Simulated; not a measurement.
**ClF2GeH: molecular dynamics**

Aim: follow the molecule's vibrations and see whether its bonds hold. The start is relaxed first. Runs: 150 steps of 0.5 fs under a Langevin thermostat at 300 K; 150 steps of 0.5 fs at constant energy, with velocities drawn for 1500 K. SMILES of the start: [F][GeH]([F])[Cl].

All numbers below are computed with an electronic-structure code (RKS PBE-D4/def2-SVP).

## 1. The system as given

Bond lengths: Ge1–Cl2 2.220 Å, Ge1–H3 1.550 Å, Ge1–F4 1.679 Å, Ge1–F5 1.679 Å. Angles: Cl2–Ge1–H3 109.5°, Cl2–Ge1–F4 109.5°, Cl2–Ge1–F5 109.5°, H3–Ge1–F4 109.5°, H3–Ge1–F5 109.5°, F4–Ge1–F5 109.5°.

Coordinates:

```xyz
5

Ge    0.0000    0.0000    0.0000
Cl    0.0000    0.0000    2.2200
H     1.4616    0.0000   -0.5162
F    -0.7913    1.3709   -0.5594
F    -0.7913   -1.3709   -0.5594
```

## 2. Preparing the start

input.yaml reads:

```yaml
crystal:
  periodic: [false, false, false]
  atoms:
    - { symbol: Ge, position_ang: [0.0, 0.0, 0.0] }
    - { symbol: Cl, position_ang: [0.0, 0.0, 2.22] }
    - { symbol: H, position_ang: [1.4616, 0.0, -0.5162] }
    - { symbol: F, position_ang: [-0.7913, 1.3709, -0.5594] }
    - { symbol: F, position_ang: [-0.7913, -1.3709, -0.5594] }
basis:
  gaussian: { orbitals: def2-SVP }
hamiltonian:
  xc: pbe
  dispersion: d4
relax:
  f_tol: 0.02
  max_steps: 40
```

Started as:

```sh
> dft run input.yaml --threads 1 --pin off --max-ram 2048MiB --backend cpu --events-out ev --progress --plain --runs-dir out
```

What it wrote, cut to the lines that bear on the results:

```text
Warning: RAYON_NUM_THREADS=1 ignored (pool sized by the plan → 1); use --threads N
[...]
Functional definition: PBE
[...]
900 factors; their error is unknown
[...]
mean field -74459.54896093 eV, -2736.3379538192 hartree, gradient 1.3e-5 eV, S^2 0.000000; 0 other end points of the search recorded, 0 dependent functions left out
[...]
reference -74459.54898883 eV, -2736.3379548446 hartree; 34, 34 occupied and 49, 49 virtual orbitals, 900 factors
relax step   1: F+E_penalty+E_count = -74459.65080758 eV  Δ(F+E_penalty+E_count) = +0.000e0 eV  max|allowed force component| = 2.573e0 eV/Å  Δτ_max = 0.0000 Å  (27 SCF iters, accepted)
[...]
relax step   3: F+E_penalty+E_count = -74459.82900014 eV  Δ(F+E_penalty+E_count) = -3.858e-2 eV  max|allowed force component| = 8.137e-2 eV/Å  Δτ_max = 0.0409 Å  (25 SCF iters, accepted)
[...]
relax step   4: F+E_penalty+E_count = -74459.82976364 eV  Δ(F+E_penalty+E_count) = -7.635e-4 eV  max|allowed force component| = 1.579e-2 eV/Å  Δτ_max = 0.0099 Å  (27 SCF iters, accepted)
900 factors; their error is unknown
mean field -74459.72762002 eV, -2736.3445194196 hartree, gradient 2.5e-5 eV, S^2 0.000000; 1 other end points of the search recorded, 0 dependent functions left out
[...]
reference -74459.72764717 eV, -2736.3445204172 hartree; 34, 34 occupied and 49, 49 virtual orbitals, 900 factors
Total energy: -74459.82979079 eV, -2736.3482741262 hartree
Atom 0 at     0.060479     0.000000     0.033836 Å, force    -0.004000     0.000000    -0.013286 eV/Å
Atom 1 at    -0.032091    -0.000000     2.172335 Å, force     0.007790    -0.000000     0.015793 eV/Å
Atom 2 at     1.486842     0.000000    -0.537635 Å, force     0.005790     0.000000     0.007863 eV/Å
Atom 3 at    -0.818115     1.386216    -0.541768 Å, force    -0.004790    -0.013058    -0.005185 eV/Å
Atom 4 at    -0.818115    -1.386216    -0.541768 Å, force    -0.004790     0.013058    -0.005185 eV/Å
Dipole moment:     0.421364    -0.000000    -0.013336 e Å
```

Run time: 7.2 s. Hardware: 1 thread of Intel Xeon Platinum 8488C (Sapphire Rapids), shared host; peak memory 0.14 GiB.

Relaxation path:

```tsv
step	energy from step 1 (eV)	largest force component (eV/Å)
1	0.0000	2.5732
2	-0.1396	1.1001
3	-0.1782	0.0814
4	-0.1790	0.0158
```

Step 1 is the start.

After: Bond lengths: Ge1–Cl2 2.141 Å, Ge1–H3 1.537 Å, Ge1–F4 1.739 Å, Ge1–F5 1.739 Å. Angles: Cl2–Ge1–H3 114.3°, Cl2–Ge1–F4 108.0°, Cl2–Ge1–F5 108.0°, H3–Ge1–F4 110.2°, H3–Ge1–F5 110.2°, F4–Ge1–F5 105.7°.

## 3. Run 1

150 steps of 0.5 fs under a Langevin thermostat at 300 K, from the relaxed start.

input.yaml reads:

```yaml
crystal:
  periodic: [false, false, false]
  atoms:
    - { symbol: Ge, position_ang: [0.060479, 0.0, 0.033836] }
    - { symbol: Cl, position_ang: [-0.032091, 0.0, 2.172335] }
    - { symbol: H, position_ang: [1.486842, 0.0, -0.537635] }
    - { symbol: F, position_ang: [-0.818115, 1.386216, -0.541768] }
    - { symbol: F, position_ang: [-0.818115, -1.386216, -0.541768] }
basis:
  gaussian: { orbitals: def2-SVP }
hamiltonian:
  xc: pbe
  dispersion: d4
md:
  timestep: 0.5
  n_steps: 150
  ensemble: nvt_langevin
  temperature: 300.0
  initial_velocities: maxwell_boltzmann
  seed: 10753
  friction: 0.01
```

Started as:

```sh
> dft run input.yaml --threads 1 --pin off --max-ram 2048MiB --backend cpu --events-out ev --progress --plain --runs-dir out
```

What it wrote, cut to the lines that bear on the results:

```text
Warning: RAYON_NUM_THREADS=1 ignored (pool sized by the plan → 1); use --threads N
[...]
Functional definition: PBE
[...]
900 factors; their error is unknown
[...]
mean field -74459.72761787 eV, -2736.3445193407 hartree, gradient 2.7e-5 eV, S^2 0.000000; 0 other end points of the search recorded, 0 dependent functions left out
[...]
reference -74459.72764495 eV, -2736.3445203359 hartree; 34, 34 occupied and 49, 49 virtual orbitals, 900 factors
md step     0: t =     0.00 fs  T =   240.0 K  F+E_penalty+E_count = -74459.82976150 eV  E_kin = 0.155112 eV  (28 SCF iters)
[...]
md step    19: t =     9.50 fs  T =   133.5 K  F+E_penalty+E_count = -74459.80218291 eV  E_kin = 0.086291 eV  (27 SCF iters)
[...]
md step    38: t =    19.00 fs  T =   121.5 K  F+E_penalty+E_count = -74459.77497344 eV  E_kin = 0.078519 eV  (20 SCF iters)
[...]
md step    57: t =    28.50 fs  T =   159.3 K  F+E_penalty+E_count = -74459.75836956 eV  E_kin = 0.102946 eV  (28 SCF iters)
[...]
md step    74: t =    37.00 fs  T =   214.0 K  F+E_penalty+E_count = -74459.71200992 eV  E_kin = 0.138337 eV  (28 SCF iters)
md step    75: t =    37.50 fs  T =   214.8 K  F+E_penalty+E_count = -74459.71532355 eV  E_kin = 0.138817 eV  (28 SCF iters)
```

## 4. The output, continued: dynamics from the start

The log, continued, cut to the lines that bear on the results:

```text
md step    76: t =    38.00 fs  T =   211.4 K  F+E_penalty+E_count = -74459.71675059 eV  E_kin = 0.136631 eV  (28 SCF iters)
[...]
md step    94: t =    47.00 fs  T =   205.6 K  F+E_penalty+E_count = -74459.74114641 eV  E_kin = 0.132868 eV  (28 SCF iters)
[...]
md step   112: t =    56.00 fs  T =   132.0 K  F+E_penalty+E_count = -74459.65405540 eV  E_kin = 0.085298 eV  (26 SCF iters)
[...]
md step   130: t =    65.00 fs  T =   239.5 K  F+E_penalty+E_count = -74459.72045070 eV  E_kin = 0.154813 eV  (27 SCF iters)
[...]
md step   148: t =    74.00 fs  T =   282.9 K  F+E_penalty+E_count = -74459.71144453 eV  E_kin = 0.182837 eV  (28 SCF iters)
[...]
md step   149: t =    74.50 fs  T =   262.9 K  F+E_penalty+E_count = -74459.71151702 eV  E_kin = 0.169884 eV  (27 SCF iters)
[...]
md step   150: t =    75.00 fs  T =   244.2 K  F+E_penalty+E_count = -74459.71153365 eV  E_kin = 0.157840 eV  (26 SCF iters)
Total energy: -74459.71156064 eV, -2736.3439292483 hartree
Atom 0 at     0.114893    -0.047057     0.027865 Å, force    -0.992030     1.415237     0.393267 eV/Å
Atom 1 at     0.112870    -0.260286     2.187482 Å, force     0.078446     0.324645    -0.421248 eV/Å
Atom 2 at     1.468877     0.014945    -0.628246 Å, force     0.530375     0.004753    -0.175568 eV/Å
Atom 3 at    -0.847885     1.350103    -0.568119 Å, force     0.784114    -1.022442     0.673010 eV/Å
Atom 4 at    -0.806389    -1.403534    -0.454975 Å, force    -0.400904    -0.722194    -0.469461 eV/Å
Dipole moment:     0.467482    -0.006117    -0.042906 e Å
```

It took 4.1 min on 1 thread of Intel Xeon Platinum 8488C (Sapphire Rapids), shared host; peak memory 0.13 GiB.

## 5. Frames and traces

The trajectory, every 11 steps (energies from step 0):

```tsv
time (fs)	T (K)	potential energy change (meV/atom)
0.0	240	0.0
5.5	144	3.5
11.0	144	7.0
16.5	116	8.5
22.0	176	8.2
27.5	136	14.6
33.0	195	22.0
38.5	229	22.8
44.0	169	23.7
49.5	197	24.2
55.0	159	32.1
60.5	176	33.4
66.0	259	19.8
71.5	298	18.2
75.0	244	23.6
```

time (fs), T (K) and a bar:
```
      0.0        240 #####################
      3.5        138 ######
      6.5        138 ######
     10.0        135 ######
     13.0        131 #####
     16.5        116 ###
     19.5        136 ######
     23.0        176 ###########
     26.0        163 ##########
     29.5        197 ##############
     32.5        207 ################
     36.0        205 ################
     39.0        203 ###############
     42.5        130 #####
     45.5        214 #################
     49.0        211 ################
     52.0        213 #################
     55.5        144 #######
     58.5         94 
     62.0        203 ###############
     65.0        240 ####################
     68.5        308 ##############################
     71.5        298 #############################
     75.0        244 #####################
```

## 6. Frames from the trajectory

Extended XYZ, with forces in eV/Å:

```xyz
5
time_fs=9.5 T=134 dE=0.0276
Ge    0.059    0.017    0.021   -0.014   -0.981    0.494
Cl   -0.031   -0.031    2.162    0.069    0.127   -0.001
H     1.450   -0.009   -0.578    0.387    0.030   -0.114
F    -0.815    1.366   -0.561   -0.471    0.728   -0.274
F    -0.832   -1.394   -0.485    0.029    0.096   -0.105
5
time_fs=19.0 T=121 dE=0.0548
Ge    0.061    0.024    0.020    0.477   -0.953   -0.293
Cl   -0.020   -0.066    2.154    0.128    0.214    0.096
H     1.492    0.033   -0.659   -0.612   -0.017    0.388
F    -0.835    1.371   -0.576   -0.250    0.362   -0.070
F    -0.846   -1.410   -0.436    0.257    0.393   -0.120
5
time_fs=28.0 T=144 dE=0.0727
Ge    0.069    0.017    0.020   -0.965    0.617   -0.003
Cl   -0.002   -0.103    2.147    0.124    0.256    0.219
H     1.427    0.112   -0.616    0.588   -0.097   -0.200
F    -0.859    1.387   -0.603    0.318   -0.533    0.384
F    -0.839   -1.389   -0.411   -0.064   -0.243   -0.400
5
time_fs=37.5 T=215 dE=0.1144
Ge    0.076    0.003    0.015    0.251    1.626   -0.068
Cl    0.026   -0.151    2.142    0.077    0.306    0.262
H     1.511    0.086   -0.567   -0.246   -0.108    0.027
F    -0.853    1.375   -0.631    0.525   -0.700    0.505
F    -0.842   -1.358   -0.408   -0.606   -1.125   -0.726
5
time_fs=47.0 T=206 dE=0.0886
Ge    0.080    0.007    0.007    0.529   -0.008    0.425
Cl    0.046   -0.195    2.151    0.054    0.394   -0.039
H     1.529    0.001   -0.556   -0.305    0.026    0.014
F    -0.819    1.345   -0.636    0.016    0.159    0.153
F    -0.857   -1.367   -0.418   -0.294   -0.571   -0.552
5
time_fs=56.0 T=132 dE=0.1757
Ge    0.086    0.012    0.000    0.282   -2.749    1.346
Cl    0.069   -0.223    2.159    0.060    0.474   -0.315
H     1.477   -0.114   -0.575    0.425    0.170   -0.235
F    -0.790    1.302   -0.611   -0.984    1.747   -0.563
F    -0.866   -1.402   -0.427    0.217    0.359   -0.233
5
time_fs=65.5 T=243 dE=0.1045
Ge    0.098   -0.012    0.009    0.860   -1.394    0.408
Cl    0.091   -0.247    2.163    0.065    0.417   -0.276
H     1.548   -0.063   -0.621   -0.647    0.132    0.253
F    -0.804    1.313   -0.589   -0.362    0.736   -0.098
F    -0.838   -1.415   -0.437    0.083    0.110   -0.288
5
time_fs=75.0 T=244 dE=0.1182
Ge    0.115   -0.047    0.028   -0.992    1.415    0.393
Cl    0.113   -0.260    2.188    0.078    0.325   -0.421
H     1.469    0.015   -0.628    0.530    0.005   -0.176
F    -0.848    1.350   -0.568    0.784   -1.022    0.673
F    -0.806   -1.403   -0.455   -0.401   -0.722   -0.469
```

Reading of run 1. Against a set 300 K the second half averages 204 K with a spread of 57 K. No bond forms or breaks.

## 7. Run 2

150 steps of 0.5 fs at constant energy, with velocities drawn for 1500 K, starting from the last frame of an earlier run, with new velocities. H is given a mass of 2.014 u.

input.yaml reads:

```yaml
crystal:
  periodic: [false, false, false]
  atoms:
    - { symbol: Ge, position_ang: [0.114893, -0.047057, 0.027865] }
    - { symbol: Cl, position_ang: [0.11287, -0.260286, 2.187482] }
    - { symbol: H, position_ang: [1.468877, 0.014945, -0.628246] }
    - { symbol: F, position_ang: [-0.847885, 1.350103, -0.568119] }
    - { symbol: F, position_ang: [-0.806389, -1.403534, -0.454975] }
basis:
  gaussian: { orbitals: def2-SVP }
hamiltonian:
  xc: pbe
  dispersion: d4
md:
  timestep: 0.5
  n_steps: 150
  ensemble: nve
  temperature: 1500.0
  initial_velocities: maxwell_boltzmann
  seed: 252378
  masses: [{ species: H, mass: 2.014 }]
```

Started as:

```sh
> dft run input.yaml --threads 1 --pin off --max-ram 2048MiB --backend cpu --events-out ev --progress --plain --runs-dir out
```

What it wrote, cut to the lines that bear on the results:

```text
Warning: RAYON_NUM_THREADS=1 ignored (pool sized by the plan → 1); use --threads N
[...]
Functional definition: PBE
[...]
900 factors; their error is unknown
[...]
mean field -74459.60999248 eV, -2736.3401966872 hartree, gradient 8.6e-6 eV, S^2 0.000000; 0 other end points of the search recorded, 0 dependent functions left out
[...]
reference -74459.61001961 eV, -2736.3401976843 hartree; 34, 34 occupied and 49, 49 virtual orbitals, 900 factors
md step     0: t =     0.00 fs  T =  1500.0 K  F+E_penalty+E_count = -74459.71154764 eV  E_kin = 0.581670 eV  conserved = -74459.12987765 eV  (26 SCF iters)
[...]
md step    19: t =     9.50 fs  T =   564.1 K  F+E_penalty+E_count = -74459.34792194 eV  E_kin = 0.218758 eV  conserved = -74459.12916428 eV  (27 SCF iters, 3 dispersion substeps)
[...]
md step    38: t =    19.00 fs  T =   520.2 K  F+E_penalty+E_count = -74459.33070639 eV  E_kin = 0.201730 eV  conserved = -74459.12897682 eV  (28 SCF iters, 3 dispersion substeps)
[...]
md step    57: t =    28.50 fs  T =   505.8 K  F+E_penalty+E_count = -74459.32533337 eV  E_kin = 0.196140 eV  conserved = -74459.12919352 eV  (26 SCF iters, 3 dispersion substeps)
[...]
md step    74: t =    37.00 fs  T =   699.2 K  F+E_penalty+E_count = -74459.40082666 eV  E_kin = 0.271122 eV  conserved = -74459.12970486 eV  (26 SCF iters, 3 dispersion substeps)
md step    75: t =    37.50 fs  T =   688.0 K  F+E_penalty+E_count = -74459.39640642 eV  E_kin = 0.266779 eV  conserved = -74459.12962703 eV  (26 SCF iters, 3 dispersion substeps)
```

## 8. More of the same log: dynamics from the last frame of an earlier run

Output, continued, cut to the lines that bear on the results:

```text
md step    76: t =    38.00 fs  T =   670.6 K  F+E_penalty+E_count = -74459.38955769 eV  E_kin = 0.260052 eV  conserved = -74459.12950601 eV  (25 SCF iters, 3 dispersion substeps)
[...]
md step    94: t =    47.00 fs  T =  1123.4 K  F+E_penalty+E_count = -74459.56520034 eV  E_kin = 0.435613 eV  conserved = -74459.12958711 eV  (26 SCF iters, 3 dispersion substeps)
[...]
md step   112: t =    56.00 fs  T =   891.6 K  F+E_penalty+E_count = -74459.47524723 eV  E_kin = 0.345760 eV  conserved = -74459.12948712 eV  (28 SCF iters, 3 dispersion substeps)
[...]
md step   130: t =    65.00 fs  T =  1264.8 K  F+E_penalty+E_count = -74459.62003204 eV  E_kin = 0.490446 eV  conserved = -74459.12958602 eV  (26 SCF iters, 3 dispersion substeps)
[...]
md step   148: t =    74.00 fs  T =  1240.0 K  F+E_penalty+E_count = -74459.61008362 eV  E_kin = 0.480854 eV  conserved = -74459.12923011 eV  (26 SCF iters, 3 dispersion substeps)
[...]
md step   149: t =    74.50 fs  T =  1224.6 K  F+E_penalty+E_count = -74459.60411836 eV  E_kin = 0.474883 eV  conserved = -74459.12923496 eV  (27 SCF iters, 3 dispersion substeps)
[...]
md step   150: t =    75.00 fs  T =  1215.0 K  F+E_penalty+E_count = -74459.60040588 eV  E_kin = 0.471157 eV  conserved = -74459.12924853 eV  (27 SCF iters, 3 dispersion substeps)
Total energy: -74459.60043385 eV, -2736.3398454140 hartree
Atom 0 at     0.063812    -0.060466     0.023172 Å, force     2.583913    -2.091754     0.139588 eV/Å
Atom 1 at     0.140779    -0.175575     2.198121 Å, force    -0.159262     0.048821    -0.528422 eV/Å
Atom 2 at     1.622497    -0.083023    -0.604518 Å, force    -1.660541     0.090353     0.583544 eV/Å
Atom 3 at    -0.754379     1.342032    -0.437227 Å, force    -0.923292     1.200305    -0.455560 eV/Å
Atom 4 at    -0.772975    -1.491881    -0.590295 Å, force     0.159182     0.752274     0.260851 eV/Å
Dipole moment:     0.303588     0.069675    -0.062825 e Å
```

It took 4 min on 1 thread of Intel Xeon Platinum 8488C (Sapphire Rapids), shared host; peak memory 0.13 GiB.

## 9. Frames and traces

One step in 6; energies are changes from step 0:

```tsv
time (fs)	T (K)	potential energy change (meV/atom)	total energy change (meV/atom)
0.0	1500	0.0	0.00
3.0	1169	25.8	0.08
6.0	689	63.1	0.16
9.0	549	73.9	0.15
12.0	706	61.6	0.07
15.0	676	63.9	0.05
18.0	465	80.5	0.20
21.0	806	53.8	0.05
24.0	991	39.5	0.02
27.0	680	63.7	0.11
30.0	400	85.5	0.15
33.0	474	79.7	0.12
36.0	691	62.8	0.03
39.0	639	66.9	0.13
42.0	891	47.4	0.10
45.0	1240	20.2	-0.01
48.0	999	38.9	0.10
51.0	683	63.5	0.16
54.0	721	60.5	0.14
57.0	961	41.8	0.05
60.0	900	46.6	0.08
63.0	903	46.5	0.19
66.0	1443	4.4	0.01
69.0	1584	-6.4	0.05
72.0	1358	11.1	0.12
75.0	1215	22.2	0.13
```

time (fs), T (K) and a bar:
```
      0.0       1500 ###########################
      3.5       1080 #################
      6.5        636 #####
     10.0        587 ####
     13.0        743 ########
     16.5        535 ###
     19.5        578 ####
     23.0       1000 ###############
     26.0        808 ##########
     29.5        425 
     32.5        438 
     36.0        691 #######
     39.0        639 #####
     42.5        976 ##############
     45.5       1236 #####################
     49.0        870 ###########
     52.0        651 ######
     55.5        848 ###########
     58.5        983 ##############
     62.0        824 ##########
     65.0       1265 #####################
     68.5       1600 ##############################
     71.5       1398 #########################
     75.0       1215 ####################
```

## 10. Snapshots as a file

Positions (Å) and forces (eV/Å):

```xyz
5
time_fs=9.5 T=564 dE=0.3636
Ge    0.156   -0.041    0.014   -0.825    1.473   -0.393
Cl    0.090   -0.286    2.205    0.256    0.463   -0.836
H     1.665   -0.033   -0.684   -1.496    0.059    0.655
F    -0.931    1.363   -0.595    1.843   -1.842    0.989
F    -0.859   -1.387   -0.401    0.222   -0.153   -0.415
5
time_fs=19.0 T=520 dE=0.3808
Ge    0.181   -0.018   -0.001   -5.043   -0.128    1.752
Cl    0.073   -0.301    2.202    0.371    0.582   -1.001
H     1.481   -0.058   -0.576    2.216    0.087   -1.086
F    -0.934    1.297   -0.579    1.569   -1.012    0.663
F    -0.901   -1.376   -0.367    0.886    0.471   -0.328
5
time_fs=28.0 T=559 dE=0.3657
Ge    0.166    0.001   -0.001    1.305   -2.670    0.998
Cl    0.066   -0.302    2.178    0.413    0.580   -0.589
H     1.694   -0.038   -0.683   -1.628    0.144    0.655
F    -0.877    1.199   -0.539   -0.755    1.941   -0.578
F    -0.908   -1.351   -0.349    0.666    0.005   -0.487
5
time_fs=37.5 T=688 dE=0.3151
Ge    0.158   -0.009    0.012    0.070   -2.539    2.058
Cl    0.068   -0.290    2.139    0.396    0.459    0.205
H     1.477    0.034   -0.624    1.269    0.015   -0.573
F    -0.849    1.179   -0.521   -1.714    3.009   -0.973
F    -0.887   -1.327   -0.352   -0.021   -0.945   -0.717
5
time_fs=47.0 T=1123 dE=0.1463
Ge    0.154   -0.044    0.044    0.049    1.532   -1.689
Cl    0.079   -0.266    2.107    0.300    0.215    1.405
H     1.560    0.117   -0.705   -0.802   -0.264    0.543
F    -0.884    1.277   -0.539    0.730   -0.356    0.467
F    -0.865   -1.343   -0.387   -0.278   -1.127   -0.726
5
time_fs=56.0 T=892 dE=0.2363
Ge    0.145   -0.065    0.061   -1.253    2.044   -2.995
Cl    0.096   -0.239    2.105    0.161    0.074    1.767
H     1.546    0.110   -0.681   -0.729   -0.279    0.483
F    -0.895    1.365   -0.541    1.485   -1.788    0.969
F    -0.853   -1.401   -0.449    0.336   -0.052   -0.224
5
time_fs=65.5 T=1360 dE=0.0546
Ge    0.117   -0.065    0.049   -2.735    0.573   -1.103
Cl    0.118   -0.208    2.143    0.002    0.066    0.708
H     1.451    0.013   -0.571    1.097   -0.004   -0.531
F    -0.845    1.383   -0.503    0.992   -1.503    0.671
F    -0.826   -1.464   -0.525    0.644    0.868    0.254
5
time_fs=75.0 T=1215 dE=0.1111
Ge    0.064   -0.060    0.023    2.584   -2.092    0.140
Cl    0.141   -0.176    2.198   -0.159    0.049   -0.528
H     1.623   -0.083   -0.605   -1.661    0.090    0.584
F    -0.754    1.342   -0.437   -0.923    1.200   -0.456
F    -0.773   -1.492   -0.590    0.159    0.752    0.261
```

On run 2: The temperature starts at 1500 K and averages 1034 K in the second half, where it ranges from 637 to 1604 K. The total energy strays from its start by at most 0.20 meV/atom, 0.3 % of the mean kinetic energy, so a step of 0.5 fs is short enough over this time. The bonds all hold.

## 11. What came out

```
                                 quantity                                    value
                  relaxation of the start                  3 moves, 0.179 eV lower
                            run 1: length                      150 steps of 0.5 fs
  run 1: temperature, first and last step                            240 and 244 K
          run 1: temperature, second half             mean 204 K, from 94 to 314 K
     run 1: potential energy, second half  +25 meV/atom from this run's first step
            run 1: bonds formed or broken                                        0
                            run 2: length                      150 steps of 0.5 fs
  run 2: temperature, first and last step                          1500 and 1215 K
          run 2: temperature, second half          mean 1034 K, from 637 to 1604 K
     run 2: potential energy, second half  +36 meV/atom from this run's first step
run 2: largest change of the total energy                            0.20 meV/atom
            run 2: bonds formed or broken                                        0
```

Mean temperatures of the second halves: 204 K, 1034 K. No bond formed or broke in any run. A run of 75 fs with 5 atoms shows the motion but fixes no equilibrium value. The nuclei move classically, without zero-point motion, which matters most for hydrogen.
